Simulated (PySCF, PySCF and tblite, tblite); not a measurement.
# C₇H₇NSi: telling isomers apart by computed NMR, part 2 of 4

PySCF and tblite. Atoms count from 0. Earlier steps stand in the parts before.

## 8. GFN2-xTB relaxation, isomer C, conformer 1

What the job is given:

```
{"job": {"xc": "GFN2-xTB", "basis": "xTB", "kind": "relax"}, "charge": 0, "multiplicity": 1}
C      0.264900     3.034400    -0.249100
C     -0.088000     1.892000    -0.185700
C     -0.489800     0.511900    -0.087300
C     -1.867900     0.257500    -0.194400
C     -2.293300    -1.063800    -0.099200
N     -1.462200    -2.105800     0.055500
C     -0.135800    -1.820900     0.144100
C      0.416800    -0.536400     0.086000
Si     2.259100    -0.345500     0.225300
H      0.553300     4.056000    -0.307900
H     -2.593100     1.046100    -0.320900
H     -3.349600    -1.319000    -0.173900
H      0.480000    -2.707500     0.290100
H      2.604200     0.493300     1.399200
H      2.805600     0.289800    -1.002600
H      2.888400    -1.673000     0.409500
```

The log of the run:

```text
step      E/eV     max force
  0    -628.99708    1.718
  1    -629.05740    2.584
  2    -629.06199    2.240
  3    -629.09703    0.308
  4    -629.10103    0.216
  5    -629.10680    0.201
  6    -629.10890    0.106
  7    -629.11000    0.082
  8    -629.11105    0.110
  9    -629.11212    0.100
 10    -629.11304    0.067
 11    -629.11362    0.058
 12    -629.11405    0.064
 13    -629.11453    0.070
 14    -629.11509    0.077
 15    -629.11560    0.053
 16    -629.11595    0.043
 17    -629.11621    0.042
 18    -629.11646    0.048
 19    -629.11675    0.048
 20    -629.11708    0.054
 21    -629.11746    0.063
 22    -629.11785    0.048
 23    -629.11821    0.062
 24    -629.11852    0.049
 25    -629.11881    0.039
 26    -629.11881    0.039
 27    -629.11894    0.035
 28    -629.11908    0.175
 29    -629.11925    0.086
 30    -629.11935    0.038
 31    -629.11944    0.022
 32    -629.11959    0.043
 33    -629.11965    0.033
 34    -629.11971    0.022
 35    -629.11977    0.026
 36    -629.11983    0.034
 37    -629.11991    0.027
 38    -629.11999    0.025
 39    -629.12007    0.025
 40    -629.12016    0.030
 41    -629.12025    0.032
 42    -629.12035    0.024
 43    -629.12045    0.027
 44    -629.12054    0.026
 45    -629.12061    0.020
 46    -629.12067    0.022
 47    -629.12073    0.025
 48    -629.12080    0.026
 49    -629.12088    0.030
 50    -629.12094    0.026
 51    -629.12099    0.019
 52    -629.12102    0.013
 53    -629.12104    0.011
 54    -629.12105    0.009
 55    -629.12106    0.006
 56    -629.12107    0.007
 57    -629.12107    0.006
 58    -629.12108    0.005
 59    -629.12108    0.006
 60    -629.12108    0.006
 61    -629.12109    0.006
 62    -629.12109    0.007
 63    -629.12110    0.007
 64    -629.12111    0.005
 65    -629.12111    0.004
 66    -629.12111    0.003
```

The energy fell by 0.124 eV, and the atoms moved 0.07 Å (root mean square).

## 9. Shieldings, isomer C, conformer 1: PBE0/pcSseg-1

What the job is given:

```
{"job": {"xc": "PBE0", "basis": "pcSseg-1", "kind": "nmr", "pop": false}, "charge": 0, "multiplicity": 1}
C      0.341522     2.969369    -0.236201
C     -0.033922     1.830747    -0.167157
C     -0.504836     0.498487    -0.089147
C     -1.872087     0.236754    -0.185551
C     -2.293214    -1.078124    -0.104818
N     -1.463636    -2.096224     0.058734
C     -0.171698    -1.836445     0.148623
C      0.391923    -0.565992     0.084490
Si     2.250783    -0.278465     0.221060
H      0.677322     3.961756    -0.295268
H     -2.576579     1.043926    -0.319422
H     -3.342626    -1.334796    -0.173749
H      0.462285    -2.704375     0.281874
H      2.515064     0.580047     1.376924
H      2.723708     0.366566    -1.004994
H      2.888393    -1.584287     0.393193
```

The log of the run:

```text
coarse grid: 14632 points
cycle   1  E = -614.4669501713  dE =  1.520e+00  |g| = 3.808e-01  |ddm| = 4.136e+00
cycle   2  E = -614.4701123486  dE = -3.162e-03  |g| = 3.851e-01  |ddm| = 1.037e+00
cycle   3  E = -614.5018938498  dE = -3.178e-02  |g| = 1.063e-01  |ddm| = 4.949e-01
cycle   4  E = -614.5039491469  dE = -2.055e-03  |g| = 4.364e-02  |ddm| = 1.383e-01
cycle   5  E = -614.5043818882  dE = -4.327e-04  |g| = 1.733e-02  |ddm| = 6.913e-02
cycle   6  E = -614.5044500211  dE = -6.813e-05  |g| = 5.514e-03  |ddm| = 1.802e-02
cycle   7  E = -614.5044568840  dE = -6.863e-06  |g| = 2.036e-03  |ddm| = 6.132e-03
final grid: 138984 points
cycle   8  E = -614.5561493915  dE = -3.333e-05  |g| = 5.962e-03  |ddm| = 6.611e-02
cycle   9  E = -614.5561457235  dE =  3.668e-06  |g| = 7.290e-03  |ddm| = 1.453e-02
cycle  10  E = -614.5561577071  dE = -1.198e-05  |g| = 1.797e-03  |ddm| = 7.297e-03
cycle  11  E = -614.5561584766  dE = -7.695e-07  |g| = 5.155e-04  |ddm| = 1.861e-03
cycle  12  E = -614.5561585399  dE = -6.334e-08  |g| = 1.409e-04  |ddm| = 6.003e-04
cycle  13  E = -614.5561585445  dE = -4.619e-09  |g| = 4.424e-05  |ddm| = 1.656e-04
cycle  14  E = -614.5561585449  dE = -4.040e-10  |g| = 1.927e-05  |ddm| = 7.074e-05
converged SCF energy = -614.5561585449

GIAO shielding tensors (ppm)
atom      isotropic    diamagn.    paramagn.     s11        s22        s33       span
  0 C       90.250     261.078    -170.828     35.215     41.859    193.675    158.460
  1 C       99.423     248.829    -149.406     -5.590      6.599    297.259    302.849
  2 C       45.579     258.842    -213.263    -68.841     33.701    171.878    240.720
  3 C       54.657     251.624    -196.967    -57.915     51.948    169.938    227.853
  4 C       29.739     250.142    -220.403    -81.647     23.074    147.790    229.436
  5 N      -93.591     331.943    -425.535   -417.802   -169.961    306.989    724.791
  6 C       25.190     248.619    -223.429    -87.786     24.093    139.264    227.050
  7 C       53.602     260.330    -206.727    -47.873     20.742    187.938    235.811
  8 Si     423.671     881.212    -457.540    389.202    423.601    458.211     69.009
  9 H       28.378      34.718      -6.340     24.136     25.231     35.767     11.631
 10 H       24.107      31.432      -7.324     21.076     22.216     29.030      7.955
 11 H       22.707      28.138      -5.432     18.874     22.405     26.841      7.966
 12 H       22.579      30.320      -7.740     17.894     21.651     28.192     10.298
 13 H       27.042      28.965      -1.923     23.266     26.270     31.590      8.324
 14 H       27.043      28.965      -1.922     23.267     26.270     31.591      8.324
 15 H       27.379      29.172      -1.793     23.564     26.055     32.520      8.956
```

It took 49 s on 1 thread of Arm Neoverse N1, shared host.

Key values: HOMO -7.56 eV, LUMO -1.74 eV; dipole 2.06 D.

## 10. Averages, isomer C: properties at PBE0/pcSseg-1

What the job is given:

```
{"job": {"study": "conf", "smiles": "C#Cc1ccncc1[SiH3]", "search": {"seed": 3843, "n_embed": 45, "ff_keep": 10, "window": 2.5, "nmax": 3, "temps": [250, 298.15, 350], "t_ref": 298.15, "order": 0.002}, "level": {"nmr": {"xc": "PBE0", "basis": "pcSseg-1"}}, "kind": "conf"}, "charge": 0, "multiplicity": 1}
C      0.341522     2.969369    -0.236201
C     -0.033922     1.830747    -0.167157
C     -0.504836     0.498487    -0.089147
C     -1.872087     0.236754    -0.185551
C     -2.293214    -1.078124    -0.104818
N     -1.463636    -2.096224     0.058734
C     -0.171698    -1.836445     0.148623
C      0.391923    -0.565992     0.084490
Si     2.250783    -0.278465     0.221060
H      0.677322     3.961756    -0.295268
H     -2.576579     1.043926    -0.319422
H     -3.342626    -1.334796    -0.173749
H      0.462285    -2.704375     0.281874
H      2.515064     0.580047     1.376924
H      2.723708     0.366566    -1.004994
H      2.888393    -1.584287     0.393193
```

The log of the run:

```text
conformer  sym    E(xTB)   E(DFT)   G(298.15 K)  weight  dipole/D
    1     Cs      0.000    0.000    0.000   1.0000    2.062

mean shielding (ppm) by class
class atoms           250 K   298.15 K      350 K
  0 C  0              90.25      90.25      90.25
  1 C  1             99.423     99.423     99.423
  2 C  2             45.579     45.579     45.579
  3 C  3             54.657     54.657     54.657
  4 C  4             29.739     29.739     29.739
  5 N  5            -93.591    -93.591    -93.591
  6 C  6              25.19      25.19      25.19
  7 C  7             53.602     53.602     53.602
  8 Si 8            423.671    423.671    423.671
  9 H  9             28.378     28.378     28.378
 10 H  10            24.107     24.107     24.107
 11 H  11            22.706     22.706     22.706
 12 H  12            22.579     22.579     22.579
 13 H  13,14,15      27.155     27.155     27.155
```

The search (ETKDG, MMFF94s, GFN2-xTB) embedded 45 structures, kept 1 distinct ones after the force field and 1 after xTB; 1 was carried on (window 2.5 kcal/mol at the search's own energies). Energies: PBE0/pcSseg-1 with D3(BJ).

The conformers at 298 K:

```
no.  group  mirror pair  ΔE xTB  ΔE DFT    ΔG  weight (%)  μ (D)     A, B, C (GHz)
  1     Cs           no    0.00    0.00  0.00       100.0   2.06  1.96, 1.34, 0.80
```

Energies in kcal/mol. ΔG holds xTB vibrations and rotation, symmetry numbers and mirror pairs.

Shifts against references run at the same level (1H TMS 31.72, 13C TMS 186.9, 15N NH3 267.7, 29Si TMS 349.2 ppm of shielding), by class of atoms, at 298 K:

```
        atoms                                         environment  average
           C6                 aromatic CH next to a ring nitrogen    161.7
           C4                 aromatic CH next to a ring nitrogen    157.2
           C2                         substituted aromatic carbon    141.3
           C7                         substituted aromatic carbon    133.3
           C3                                         aromatic CH    132.3
           C0                              terminal alkyne carbon     96.7
           C1                                       alkyne carbon     87.5
          H12  hydrogen on an aromatic CH next to a ring nitrogen     9.14
          H11  hydrogen on an aromatic CH next to a ring nitrogen     9.01
          H10                          hydrogen on an aromatic CH     7.61
H13, H14, H15                   hydrogen on a silicon bonded to C     4.56
           H9                hydrogen on a terminal alkyne carbon     3.34
           N5                         pyridine-type ring nitrogen    361.3
          Si8                            silicon bonded to C, 3 H    -74.5
```

Effective distances for nuclear Overhauser effects, ⟨r⁻⁶⟩^(−1/6) over all pairs of two classes (Å): H10···H11 2.50; H12···H13 3.13.

## 11. GFN2-xTB relaxation, isomer D, conformer 1

What the job is given:

```
{"job": {"xc": "GFN2-xTB", "basis": "xTB", "kind": "relax"}, "charge": 0, "multiplicity": 1}
C      1.001000     2.976600     0.318000
C      0.363900     1.968800     0.157400
C     -0.375500     0.753500    -0.011700
C     -1.762400     0.868100    -0.222600
N     -2.594900    -0.192800    -0.391500
C     -2.029200    -1.411700    -0.387500
C     -0.664800    -1.623200    -0.198800
C      0.199400    -0.520700     0.000900
Si     2.028100    -0.837100     0.252300
H      1.541400     3.879000     0.457900
H     -2.256300     1.828700    -0.232700
H     -2.710300    -2.246400    -0.533000
H     -0.299200    -2.647100    -0.189000
H      2.815600    -0.180900    -0.827000
H      2.450700    -0.310700     1.578000
H      2.284800    -2.295300     0.218000
```

The log of the run:

```text
step      E/eV     max force
  0    -628.97161    1.812
  1    -629.04872    0.899
  2    -629.05955    1.528
  3    -629.07321    0.488
  4    -629.08077    0.311
  5    -629.08824    0.173
  6    -629.09132    0.128
  7    -629.09255    0.084
  8    -629.09393    0.105
  9    -629.09498    0.090
 10    -629.09557    0.049
 11    -629.09594    0.047
 12    -629.09638    0.064
 13    -629.09694    0.092
 14    -629.09755    0.094
 15    -629.09806    0.064
 16    -629.09844    0.049
 17    -629.09873    0.047
 18    -629.09899    0.060
 19    -629.09926    0.057
 20    -629.09956    0.051
 21    -629.09988    0.053
 22    -629.10016    0.044
 23    -629.10039    0.038
 24    -629.10039    0.038
 25    -629.10050    0.037
 26    -629.10074    0.115
 27    -629.10074    0.161
 28    -629.10090    0.032
 29    -629.10098    0.022
 30    -629.10112    0.057
 31    -629.10120    0.041
 32    -629.10127    0.025
 33    -629.10136    0.037
 34    -629.10146    0.052
 35    -629.10153    0.036
 36    -629.10159    0.020
 37    -629.10166    0.029
 38    -629.10174    0.048
 39    -629.10184    0.046
 40    -629.10194    0.027
 41    -629.10202    0.023
 42    -629.10211    0.044
 43    -629.10222    0.054
 44    -629.10234    0.041
 45    -629.10247    0.030
 46    -629.10258    0.034
 47    -629.10267    0.040
 48    -629.10274    0.027
 49    -629.10277    0.014
 50    -629.10279    0.009
 51    -629.10280    0.009
 52    -629.10280    0.005
 53    -629.10280    0.004
```

The energy fell by 0.131 eV, and the atoms moved 0.07 Å (root mean square).

## 12. Shieldings, isomer D, conformer 1: PBE0/pcSseg-1

What the job is given:

```
{"job": {"xc": "PBE0", "basis": "pcSseg-1", "kind": "nmr", "pop": false}, "charge": 0, "multiplicity": 1}
C      1.037736     2.885192     0.318605
C      0.392811     1.883624     0.164658
C     -0.395584     0.725519    -0.019077
C     -1.773494     0.844934    -0.218036
N     -2.572727    -0.187306    -0.396782
C     -2.035908    -1.397266    -0.384909
C     -0.682063    -1.625445    -0.194653
C      0.181234    -0.552918    -0.004816
Si     2.039676    -0.777116     0.260178
H      1.605816     3.756714     0.453703
H     -2.243968     1.820056    -0.232398
H     -2.727952    -2.215930    -0.535809
H     -0.298705    -2.635168    -0.193448
H      2.751355    -0.086843    -0.815523
H      2.396753    -0.214610     1.562492
H      2.317420    -2.214493     0.224405
```

The log of the run:

```text
coarse grid: 14632 points
cycle   1  E = -614.4664269886  dE =  1.519e+00  |g| = 3.754e-01  |ddm| = 4.169e+00
cycle   2  E = -614.4706690921  dE = -4.242e-03  |g| = 3.719e-01  |ddm| = 1.098e+00
cycle   3  E = -614.5010603670  dE = -3.039e-02  |g| = 1.006e-01  |ddm| = 5.307e-01
cycle   4  E = -614.5027027935  dE = -1.642e-03  |g| = 4.873e-02  |ddm| = 1.341e-01
cycle   5  E = -614.5032295545  dE = -5.268e-04  |g| = 1.870e-02  |ddm| = 6.736e-02
cycle   6  E = -614.5033110438  dE = -8.149e-05  |g| = 3.689e-03  |ddm| = 1.812e-02
cycle   7  E = -614.5033139368  dE = -2.893e-06  |g| = 1.505e-03  |ddm| = 5.664e-03
final grid: 138984 points
cycle   8  E = -614.5559237760  dE = -3.239e-05  |g| = 5.966e-03  |ddm| = 6.060e-02
cycle   9  E = -614.5559213919  dE =  2.384e-06  |g| = 6.733e-03  |ddm| = 1.676e-02
cycle  10  E = -614.5559329408  dE = -1.155e-05  |g| = 1.429e-03  |ddm| = 9.257e-03
cycle  11  E = -614.5559334544  dE = -5.135e-07  |g| = 3.572e-04  |ddm| = 1.900e-03
cycle  12  E = -614.5559334818  dE = -2.738e-08  |g| = 1.598e-04  |ddm| = 5.735e-04
cycle  13  E = -614.5559334870  dE = -5.201e-09  |g| = 4.876e-05  |ddm| = 1.859e-04
cycle  14  E = -614.5559334874  dE = -4.682e-10  |g| = 2.336e-05  |ddm| = 6.459e-05
converged SCF energy = -614.5559334874

GIAO shielding tensors (ppm)
atom      isotropic    diamagn.    paramagn.     s11        s22        s33       span
  0 C       91.248     260.981    -169.733     31.693     45.124    196.927    165.234
  1 C      100.379     249.878    -149.499     -1.812      7.666    295.283    297.095
  2 C       57.954     260.963    -203.009    -53.785     57.958    169.689    223.474
  3 C       26.638     244.148    -217.510    -81.486     22.627    138.774    220.259
  4 N      -94.184     330.131    -424.314   -412.514   -177.671    307.634    720.148
  5 C       33.051     251.218    -218.167    -73.625     25.060    147.718    221.343
  6 C       52.192     255.827    -203.635    -66.112     51.575    171.112    237.223
  7 C       36.616     256.613    -219.998    -61.781    -20.817    192.445    254.226
  8 Si     419.435     881.337    -461.903    377.221    423.690    457.393     80.171
  9 H       28.438      34.729      -6.291     24.198     25.220     35.895     11.698
 10 H       22.540      29.614      -7.075     18.265     21.233     28.122      9.857
 11 H       22.817      28.464      -5.646     18.986     22.723     26.742      7.756
 12 H       24.068      32.136      -8.067     20.686     22.525     28.994      8.309
 13 H       27.002      29.117      -2.115     23.149     26.353     31.503      8.354
 14 H       26.999      29.123      -2.124     23.136     26.372     31.490      8.355
 15 H       27.453      29.459      -2.006     23.484     26.328     32.548      9.064
```

It took 49 s on 1 thread of Arm Neoverse N1, shared host.

Key values: HOMO -7.31 eV, LUMO -1.61 eV; dipole 1.82 D.

## 13. The ensemble, isomer D: properties at PBE0/pcSseg-1

What the job is given:

```
{"job": {"study": "conf", "smiles": "C#Cc1cnccc1[SiH3]", "search": {"seed": 3843, "n_embed": 45, "ff_keep": 10, "window": 2.5, "nmax": 3, "temps": [250, 298.15, 350], "t_ref": 298.15, "order": 0.002}, "level": {"nmr": {"xc": "PBE0", "basis": "pcSseg-1"}}, "kind": "conf"}, "charge": 0, "multiplicity": 1}
C      1.037736     2.885192     0.318605
C      0.392811     1.883624     0.164658
C     -0.395584     0.725519    -0.019077
C     -1.773494     0.844934    -0.218036
N     -2.572727    -0.187306    -0.396782
C     -2.035908    -1.397266    -0.384909
C     -0.682063    -1.625445    -0.194653
C      0.181234    -0.552918    -0.004816
Si     2.039676    -0.777116     0.260178
H      1.605816     3.756714     0.453703
H     -2.243968     1.820056    -0.232398
H     -2.727952    -2.215930    -0.535809
H     -0.298705    -2.635168    -0.193448
H      2.751355    -0.086843    -0.815523
H      2.396753    -0.214610     1.562492
H      2.317420    -2.214493     0.224405
```

The log of the run:

```text
conformer  sym    E(xTB)   E(DFT)   G(298.15 K)  weight  dipole/D
    1     Cs      0.000    0.000    0.000   1.0000    1.819

mean shielding (ppm) by class
class atoms           250 K   298.15 K      350 K
  0 C  0             91.248     91.248     91.248
  1 C  1            100.379    100.379    100.379
  2 C  2             57.954     57.954     57.954
  3 C  3             26.638     26.638     26.638
  4 N  4            -94.183    -94.183    -94.183
  5 C  5             33.051     33.051     33.051
  6 C  6             52.192     52.192     52.192
  7 C  7             36.616     36.616     36.616
  8 Si 8            419.435    419.435    419.435
  9 H  9             28.438     28.438     28.438
 10 H  10             22.54      22.54      22.54
 11 H  11            22.817     22.817     22.817
 12 H  12            24.068     24.068     24.068
 13 H  13,14,15      27.152     27.152     27.152
```

The search (ETKDG, MMFF94s, GFN2-xTB) embedded 45 structures, kept 1 distinct ones after the force field and 1 after xTB; 1 was carried on (window 2.5 kcal/mol at the search's own energies). Energies: PBE0/pcSseg-1 with D3(BJ).

The conformers at 298 K:

```
no.  group  mirror pair  ΔE xTB  ΔE DFT    ΔG  weight (%)  μ (D)     A, B, C (GHz)
  1     Cs           no    0.00    0.00  0.00       100.0   1.82  1.96, 1.34, 0.80
```

Energies in kcal/mol. ΔG holds xTB vibrations and rotation, symmetry numbers and mirror pairs.

Shifts against references run at the same level (1H TMS 31.72, 13C TMS 186.9, 15N NH3 267.7, 29Si TMS 349.2 ppm of shielding), by class of atoms, at 298 K:

```
        atoms                                         environment  average
           C3                 aromatic CH next to a ring nitrogen    160.3
           C5                 aromatic CH next to a ring nitrogen    153.9
           C7                         substituted aromatic carbon    150.3
           C6                                         aromatic CH    134.7
           C2                         substituted aromatic carbon    129.0
           C0                              terminal alkyne carbon     95.7
           C1                                       alkyne carbon     86.5
          H10  hydrogen on an aromatic CH next to a ring nitrogen     9.18
          H11  hydrogen on an aromatic CH next to a ring nitrogen     8.90
          H12                          hydrogen on an aromatic CH     7.65
H13, H14, H15                   hydrogen on a silicon bonded to C     4.56
           H9                hydrogen on a terminal alkyne carbon     3.28
           N4                         pyridine-type ring nitrogen    361.9
          Si8                            silicon bonded to C, 3 H    -70.3
```

Effective distances for nuclear Overhauser effects, ⟨r⁻⁶⟩^(−1/6) over all pairs of two classes (Å): H11···H12 2.49; H12···H13 3.14.

(Continued in part 3 of 4.)
